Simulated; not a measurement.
# Al4AgP4: the cost of one run

Computed with an electronic-structure code (DFT PBE+D3(BJ), scalar-relativistic, plane waves, PAW, unless a step's input says otherwise).

5 further runs of the same task are left out: 1 that didn't finish, 4 set aside as unsound or not needed. Runs told in other sessions of the task aren't counted.

## (1) The system as given

Symmetry: P3m1, No. 156, trigonal system. Conventional cell: a = 3.926 Å, b = 3.926 Å, c = 28.000 Å, α = 90.00°, β = 90.00°, γ = 120.00°. Al (site symmetry 3m) is surrounded by 3 P at 2.27 Å. P (site symmetry 3m) is surrounded by 3 Al at 2.27 Å.

Structure file:

```
CELL_PARAMETERS angstrom
3.92631 0.00000 0.00000
-1.96315 3.40028 0.00000
0.00000 0.00000 28.00000
ATOMIC_POSITIONS crystal
Al 0.33333 0.66667 0.50016
P 0.66667 0.33333 0.49984
```

This sheet was relaxed beforehand with the same method; its gap on the mesh is 2.39 eV.

## (3) Setting up the map

Atoms count from 1 in the order of the input.

Ag is moved over the surface cell at a fixed height above a rigid substrate; the origin of the map has the adsorbate above Al1; the height is held at 2.50 Å.

- position of Ag9 along the first surface vector, from above Al1: 6 values from 0.000 to 0.833, periodic
- position of Ag9 along the second surface vector, from above Al1: 6 values from 0.000 to 0.833, periodic

Nothing else is relaxed. Points are written as (first, second).

The two vectors of the plane (Å): (3.926, 0.000, 0.000); (-1.963, 3.400, 0.000).

(The set-up runs are not shown.)

## (4) Grid point (0/6, 0/6) of the map's two axes

Contents of input.yaml:

```yaml
crystal:
  lattice:
    - [7.8526112915, -1.0e-10, 0.0]
    - [-3.9263056457, 6.8005608646, 0.0]
    - [0.0, 0.0, 17.3087508995]
  atoms:
    - { symbol: Al, position: [0.1666666667, 0.3333333333, 0.2316025531] }
    - { symbol: Al, position: [0.1666666667, 0.8333333333, 0.2316025531] }
    - { symbol: Al, position: [0.6666666667, 0.3333333333, 0.2316025531] }
    - { symbol: Al, position: [0.6666666667, 0.8333333333, 0.2316025531] }
    - { symbol: P, position: [0.3333333333, 0.1666666667, 0.2310969765] }
    - { symbol: P, position: [0.3333333333, 0.6666666667, 0.2310969765] }
    - { symbol: P, position: [0.8333333333, 0.1666666667, 0.2310969765] }
    - { symbol: P, position: [0.8333333333, 0.6666666667, 0.2310969765] }
    - { symbol: Ag, position: [0.1666666667, 0.3333333333, 0.3760381634], spin: 1.0 }
basis:
  ecutwfc: 420
kpoints:
  mp_grid: { grid: [6, 6, 1] }
hamiltonian:
  xc: pbe
  pseudopotentials: { kind: paw, paw: { folder: soft_1 } }
  dispersion: d3bj
scf:
  occupations: { method: gaussian, width: 0.05 }
output:
  forces: true
  eigenvalues: true
  populations: true
magnetization:
  spin_polarized: true
efield:
  axis: 3
  dipole_correction: true
  ramp_width: 0.04
```

Started as:

```console
> dft run input.yaml --threads 1 --pin off --max-ram 3072MiB --backend cpu --events-out ev --progress --plain --runs-dir out
```

**Question.** How long does this run take on 1 thread of Arm Neoverse V1, shared host, and how much memory does it need?

About 1.9 min, with a peak of 1 GiB.
